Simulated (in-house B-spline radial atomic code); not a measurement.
# Se³⁺: excited configurations

Wanted: excitation energies of Se³⁺ as differences of total energies (ΔSCF).

Method: scalar-relativistic (spin-free one-electron X2C) M06-2X, spin-polarised, spherical density, exact exchange averaged over the configuration, Fermi nucleus, basis-set limit. Code: in-house B-spline radial atomic code version 1.

## Step 1: The atom as given

```
element       : selenium (Z = 34)
charge        : +3
electrons     : 31
configuration : [Ar] 3d10 4s2 4p1
Hamiltonian   : scalar-relativistic (X2C)
nucleus       : Fermi, rms radius 4.140 fm
```

Outer shells as boxes (Hund's rule):

[Ar] 3d10 4s2 4p1
```
[Ar] core
3d [↑↓][↑↓][↑↓][↑↓][↑↓]
4s [↑↓]
4p [↑ ][  ][  ]
```

Where spins are not typed, each open shell is filled with up spins first.

## Step 2: The reference configuration

Settings, as recorded:

```ini
Z = 34
electrons = 31.0
configuration = [Ar] 3d10 4s2 4p1
hamiltonian = x2c
method = m062x
spin_polarised = True
nucleus = fermi
rms_radius = 4.14
mass_number = 80
atomic_mass = 79.916521761
speed_of_light = 137.035999084
exact_exchange = averaged over the configuration
```

Command:

```
> python run_scf.py task.json out
```

task.json lists these runs, among others, and the program works through them in turn.

Results of the run (chosen fields of its result record, rounded):

```text
{
  "status": "converged",
  "warnings": ["restarted with heavier damping"],
  "scf [iteration, energy, orbital gradient]": [
    [1, -2427.71295646, 0.104],
    [2, -2427.73141412, 0.00941],
    [3, -2427.73208861, 0.0061],
    [4, -2427.73236291, 0.00412],
    [5, -2427.73247779, 0.00282],
    [6, -2427.73252815, 0.00222],
    [7, -2427.7325517, 0.00189],
    [8, -2427.73256363, 0.0016],
    [9, -2427.7325702, 0.00136],
    [10, -2427.7325741, 0.00116],
    [11, -2427.73257656, 0.000982],
    [12, -2427.73257818, 0.000834],
    [13, -2427.73257927, 0.000707],
    [14, -2427.73258002, 0.0006],
    [15, -2427.73258055, 0.000509],
    [16, -2427.73258091, 0.000432],
    [17, -2427.73258175, 0.000111],
    [18, -2427.73258179, 1.97e-05],
    [19, -2427.73258179, 6.74e-06],
    [20, -2427.73258179, 5.41e-07],
    [21, -2427.73258179, 2.83e-08]
  ],
  "energy [hartree]": {"total": -2427.73258179, "kinetic": 2485.74885486, "nuclear": -5821.36732375, "coulomb": 995.497686786, "exact_exchange": -46.2572359912, "xc": -41.3545636898},
  "orbitals [hartree, bohr; first row names the columns]": [
    ["name", "occ", "eps", "<r>", "<r^2>", "<1/r>", "r_max"],
    ["1s up", 1.0, -464.8092, 0.043704, 0.0025832, 35.315, 0.028305],
    ["1s down", 1.0, -464.80451, 0.043704, 0.0025832, 35.316, 0.028304],
    ["2s up", 1.0, -61.861605, 0.19585, 0.045295, 7.7546, 0.16443],
    ["2s down", 1.0, -61.858427, 0.19584, 0.045293, 7.7548, 0.16443],
    ["2p up", 3.0, -54.652284, 0.17099, 0.035827, 7.491, 0.13133],
    ["2p down", 3.0, -54.647153, 0.17099, 0.035829, 7.4908, 0.13134],
    ["3s up", 1.0, -9.7688385, 0.57394, 0.37905, 2.5111, 0.50256],
    ["3s down", 1.0, -9.7637815, 0.57414, 0.37932, 2.5102, 0.50267],
    ["3p up", 3.0, -7.4865564, 0.588, 0.40531, 2.3465, 0.49985],
    ["3p down", 3.0, -7.4800448, 0.58837, 0.40575, 2.3449, 0.50009],
    ["3d up", 5.0, -3.6454719, 0.62101, 0.47838, 2.0488, 0.45081],
    ["3d down", 5.0, -3.6433424, 0.62015, 0.47598, 2.0494, 0.45106],
    ["4s up", 1.0, -1.9415091, 1.6706, 3.142, 0.78386, 1.4869],
    ["4s down", 1.0, -1.8379849, 1.6763, 3.1846, 0.78879, 1.4613],
    ["4p up", 1.0, -1.4777311, 1.8857, 4.0202, 0.68381, 1.6647]
  ],
  "sum_r [bohr^k]": {"-1": 172.9284, "1": 17.62062, "2": 18.62093}
}
```

Wall time 2.7 s (1 thread, shared host).

Meta-GGA runs start from a PBE run whose iterations are not counted.

## Step 3: Configuration [Ar] 3d10 4s2 4d1

Changes to the settings of step 2:

```diff
@@ -2,3 +2,3 @@
 electrons = 31.0
-configuration = [Ar] 3d10 4s2 4p1
+configuration = [Ar] 3d10 4s2 4d1
 hamiltonian = x2c
```

Result record:

```text
{
  "status": "converged",
  "warnings": ["restarted with heavier damping"],
  "iterations": 21,
  "energy [hartree]": {"total": -2427.09937784, "kinetic": 2485.11417869, "nuclear": -5816.27541382, "coulomb": 991.567011803, "exact_exchange": -46.2019506016, "xc": -41.3032039183},
  "orbitals [hartree, bohr; first row names the columns]": [
    ["name", "occ", "eps", "<r>"],
    ["1s up", 1.0, -464.95514, 0.043704],
    ["1s down", 1.0, -464.9551, 0.043704],
    ["2s up", 1.0, -61.995426, 0.19584],
    ["2s down", 1.0, -61.992112, 0.19583],
    ["2p up", 3.0, -54.786068, 0.17099],
    ["2p down", 3.0, -54.783116, 0.17098],
    ["3s up", 1.0, -9.8970841, 0.57389],
    ["3s down", 1.0, -9.8953234, 0.57403],
    ["3p up", 3.0, -7.6132189, 0.58798],
    ["3p down", 3.0, -7.611253, 0.58823],
    ["3d up", 5.0, -3.7768506, 0.61891],
    ["3d down", 5.0, -3.7732046, 0.61954],
    ["4s up", 1.0, -1.944067, 1.6494],
    ["4s down", 1.0, -1.9404577, 1.6546],
    ["4d up", 1.0, -0.86303185, 2.6191]
  ],
  "sum_r [bohr^k]": {"-1": 172.7788, "1": 18.29688, "2": 22.19316},
  "energy_minus_base [hartree]": 0.633203946
}
```

Wall time 2.4 s (1 thread, shared host).

energy_minus_base is the energy less that of the reference run.

## Step 4: Run with [Ne] 3s2 3p5 3d10 4s2 4p2

Changes to the settings of step 3:

```diff
@@ -2,3 +2,3 @@
 electrons = 31.0
-configuration = [Ar] 3d10 4s2 4d1
+configuration = [Ne] 3s2 3p5 3d10 4s2 4p2
 hamiltonian = x2c
```

Result record:

```text
{
  "status": "converged",
  "warnings": ["states collapsed into the nucleus by a negative tau potential were left out of the aufbau"],
  "iterations": 14,
  "energy [hartree]": {"total": -2421.8248107, "kinetic": 2479.74919832, "nuclear": -5794.18466334, "coulomb": 978.810962146, "exact_exchange": -45.1623866869, "xc": -41.0379211371},
  "orbitals [hartree, bohr; first row names the columns]": [
    ["name", "occ", "eps", "<r>"],
    ["1s up", 1.0, -465.62082, 0.043703],
    ["1s down", 1.0, -465.55687, 0.043698],
    ["2s up", 1.0, -62.535298, 0.1958],
    ["2s down", 1.0, -62.490312, 0.19574],
    ["2p up", 3.0, -55.348925, 0.17089],
    ["2p down", 3.0, -55.277401, 0.17105],
    ["3s up", 1.0, -10.322798, 0.56879],
    ["3s down", 1.0, -10.128507, 0.57002],
    ["3p up", 3.0, -8.0355577, 0.58037],
    ["3p down", 2.0, -7.9368678, 0.58126],
    ["3d up", 5.0, -4.1736911, 0.60141],
    ["3d down", 5.0, -4.0695499, 0.60149],
    ["4s up", 1.0, -2.1391813, 1.5935],
    ["4s down", 1.0, -1.9342658, 1.6225],
    ["4p up", 2.0, -1.6052837, 1.785]
  ],
  "sum_r [bohr^k]": {"-1": 172.1301, "1": 18.34773, "2": 20.53387},
  "energy_minus_base [hartree]": 5.90777109
}
```

It took 0.45 s on 1 thread, shared host.

## Step 5: [Ne] 3s2 3p5 3d10 4s2 4p1 4d1

Changes to the settings of step 4:

```diff
@@ -2,3 +2,3 @@
 electrons = 31.0
-configuration = [Ne] 3s2 3p5 3d10 4s2 4p2
+configuration = [Ne] 3s2 3p5 3d10 4s2 4p1 4d1
 hamiltonian = x2c
```

Result record:

```text
{
  "status": "converged",
  "warnings": ["restarted with heavier damping", "states collapsed into the nucleus by a negative tau potential were left out of the aufbau"],
  "iterations": 25,
  "energy [hartree]": {"total": -2421.12028506, "kinetic": 2479.02745848, "nuclear": -5789.29800839, "coulomb": 975.09573328, "exact_exchange": -44.966787411, "xc": -40.9786810237},
  "orbitals [hartree, bohr; first row names the columns]": [
    ["name", "occ", "eps", "<r>"],
    ["1s up", 1.0, -465.75805, 0.043702],
    ["1s down", 1.0, -465.6999, 0.043697],
    ["2s up", 1.0, -62.657477, 0.19579],
    ["2s down", 1.0, -62.611805, 0.19573],
    ["2p up", 3.0, -55.471569, 0.17089],
    ["2p down", 3.0, -55.401649, 0.17103],
    ["3s up", 1.0, -10.439802, 0.56849],
    ["3s down", 1.0, -10.250253, 0.56998],
    ["3p up", 3.0, -8.1507213, 0.57983],
    ["3p down", 2.0, -8.0583749, 0.58121],
    ["3d up", 5.0, -4.2925855, 0.59866],
    ["3d down", 5.0, -4.1894462, 0.60115],
    ["4s up", 1.0, -2.1666746, 1.5931],
    ["4s down", 1.0, -2.023075, 1.6015],
    ["4p up", 1.0, -1.6725698, 1.7819],
    ["4d up", 1.0, -0.93283426, 2.3765]
  ],
  "sum_r [bohr^k]": {"-1": 171.9865, "1": 18.89725, "2": 23.24136},
  "energy_minus_base [hartree]": 6.61229673
}
```

Run time: 2.9 s. Hardware: 1 thread, shared host.

## Step 6: Run with [Ar] 3d9 4s2 4p1 5d1

Changes to the settings of step 5:

```diff
@@ -2,3 +2,3 @@
 electrons = 31.0
-configuration = [Ne] 3s2 3p5 3d10 4s2 4p1 4d1
+configuration = [Ar] 3d9 4s2 4p1 5d1
 hamiltonian = x2c
```

Result record:

```text
{
  "status": "converged",
  "warnings": ["states collapsed into the nucleus by a negative tau potential were left out of the aufbau"],
  "iterations": 21,
  "energy [hartree]": {"total": -2424.53305297, "kinetic": 2482.66209458, "nuclear": -5791.04225965, "coulomb": 970.036646334, "exact_exchange": -45.2620746838, "xc": -40.927459545},
  "orbitals [hartree, bohr; first row names the columns]": [
    ["name", "occ", "eps", "<r>"],
    ["1s up", 1.0, -465.72711, 0.043706],
    ["1s down", 1.0, -465.72148, 0.043705],
    ["2s up", 1.0, -62.848508, 0.19588],
    ["2s down", 1.0, -62.785055, 0.19573],
    ["2p up", 3.0, -55.631689, 0.17104],
    ["2p down", 3.0, -55.57389, 0.17087],
    ["3s up", 1.0, -10.62114, 0.56846],
    ["3s down", 1.0, -10.538409, 0.56914],
    ["3p up", 3.0, -8.3303848, 0.57993],
    ["3p down", 3.0, -8.2255338, 0.58134],
    ["3d up", 5.0, -4.485071, 0.59785],
    ["3d down", 4.0, -4.4175868, 0.60004],
    ["4s up", 1.0, -2.336497, 1.5687],
    ["4s down", 1.0, -2.2078585, 1.5756],
    ["4p up", 1.0, -1.8238016, 1.7467],
    ["5d up", 1.0, -0.51965101, 5.0231]
  ],
  "sum_r [bohr^k]": {"-1": 172.0375, "1": 21.42973, "2": 44.86747},
  "energy_minus_base [hartree]": 3.19952882
}
```

Run time: 3 s. Hardware: 1 thread, shared host.

## Step 7: [Ne] 3s2 3p5 3d10 4s2 4p1 5f1

Changes to the settings of step 6:

```diff
@@ -2,3 +2,3 @@
 electrons = 31.0
-configuration = [Ar] 3d9 4s2 4p1 5d1
+configuration = [Ne] 3s2 3p5 3d10 4s2 4p1 5f1
 hamiltonian = x2c
```

Result record:

```text
{
  "status": "converged",
  "warnings": ["states collapsed into the nucleus by a negative tau potential were left out of the aufbau"],
  "iterations": 26,
  "energy [hartree]": {"total": -2420.49906653, "kinetic": 2478.4074579, "nuclear": -5780.29199341, "coulomb": 967.19384431, "exact_exchange": -44.9190041151, "xc": -40.8893712027},
  "orbitals [hartree, bohr; first row names the columns]": [
    ["name", "occ", "eps", "<r>"],
    ["1s up", 1.0, -466.02632, 0.043702],
    ["1s down", 1.0, -465.96758, 0.043697],
    ["2s up", 1.0, -62.926853, 0.19578],
    ["2s down", 1.0, -62.884775, 0.19573],
    ["2p up", 3.0, -55.74086, 0.17088],
    ["2p down", 3.0, -55.674033, 0.17104],
    ["3s up", 1.0, -10.701283, 0.56833],
    ["3s down", 1.0, -10.512586, 0.5697],
    ["3p up", 3.0, -8.4113098, 0.57965],
    ["3p down", 2.0, -8.3202073, 0.58083],
    ["3d up", 5.0, -4.5506348, 0.59804],
    ["3d down", 5.0, -4.4516506, 0.6001],
    ["4s up", 1.0, -2.3822407, 1.565],
    ["4s down", 1.0, -2.2587261, 1.5797],
    ["4p up", 1.0, -1.8683607, 1.7342],
    ["5f up", 1.0, -0.35296341, 7.139]
  ],
  "sum_r [bohr^k]": {"-1": 171.7217, "1": 23.55196, "2": 76.07339},
  "energy_minus_base [hartree]": 7.23351526
}
```

It took 2.4 s on 1 thread, shared host.

## Step 8: Configuration [Ne] 3s2 3p5 3d10 4s2 4p1 5d1

Changes to the settings of step 7:

```diff
@@ -2,3 +2,3 @@
 electrons = 31.0
-configuration = [Ne] 3s2 3p5 3d10 4s2 4p1 5f1
+configuration = [Ne] 3s2 3p5 3d10 4s2 4p1 5d1
 hamiltonian = x2c
```

Result record:

```text
{
  "status": "converged",
  "warnings": ["restarted with heavier damping", "states collapsed into the nucleus by a negative tau potential were left out of the aufbau"],
  "iterations": 63,
  "energy [hartree]": {"total": -2420.68399138, "kinetic": 2478.59097775, "nuclear": -5782.38928509, "coulomb": 968.960609192, "exact_exchange": -44.928134103, "xc": -40.9181591236},
  "orbitals [hartree, bohr; first row names the columns]": [
    ["name", "occ", "eps", "<r>"],
    ["1s up", 1.0, -465.96412, 0.043702],
    ["1s down", 1.0, -465.90549, 0.043697],
    ["2s up", 1.0, -62.86521, 0.19579],
    ["2s down", 1.0, -62.821805, 0.19573],
    ["2p up", 3.0, -55.679077, 0.17089],
    ["2p down", 3.0, -55.611067, 0.17104],
    ["3s up", 1.0, -10.643497, 0.56841],
    ["3s down", 1.0, -10.454475, 0.5698],
    ["3p up", 3.0, -8.3537146, 0.57976],
    ["3p down", 2.0, -8.2621408, 0.58098],
    ["3d up", 5.0, -4.4937238, 0.59831],
    ["3d down", 5.0, -4.3933922, 0.60048],
    ["4s up", 1.0, -2.3389287, 1.5674],
    ["4s down", 1.0, -2.206951, 1.5771],
    ["4p up", 1.0, -1.825768, 1.7453],
    ["5d up", 1.0, -0.51961937, 5.0223]
  ],
  "sum_r [bohr^k]": {"-1": 171.7834, "1": 21.45016, "2": 44.90894},
  "energy_minus_base [hartree]": 7.04859041
}
```

Run time: 6.7 s. Hardware: 1 thread, shared host.

## Step 9: Energies above the reference

| net move | configuration | 2|M_S|+1 | energy above the reference (eV) | largest <r> (bohr) |
| --- | --- | --- | --- | --- |
| 4p → 4d | [Ar] 3d10 4s2 4d1 | 2 | 17.230 | 2.62 |
| 3d → 5d | [Ar] 3d9 4s2 4p1 5d1 | 4 | 87.064 | 5.02 |
| 3p → 4p | [Ne] 3s2 3p5 3d10 4s2 4p2 | 4 | 160.76 | 1.79 |
| 3p → 4d | [Ne] 3s2 3p5 3d10 4s2 4p1 4d1 | 4 | 179.93 | 2.38 |
| 3p → 5d | [Ne] 3s2 3p5 3d10 4s2 4p1 5d1 | 4 | 191.80 | 5.02 |
| 3p → 5f | [Ne] 3s2 3p5 3d10 4s2 4p1 5f1 | 4 | 196.83 | 7.14 |

What this shows: At the bottom stands 4p → 4d (17.230 eV), at the top 3p → 5f (196.83 eV). 5 of them lie more than 60 % above minus the reference's highest level (40.211 eV), in the range where a state can decay by emitting an electron. The reference has 2|M_S|+1 = 2; 5 of the configurations differ from it in spin. These are spherical averages at the typed spins, not spectroscopic levels.
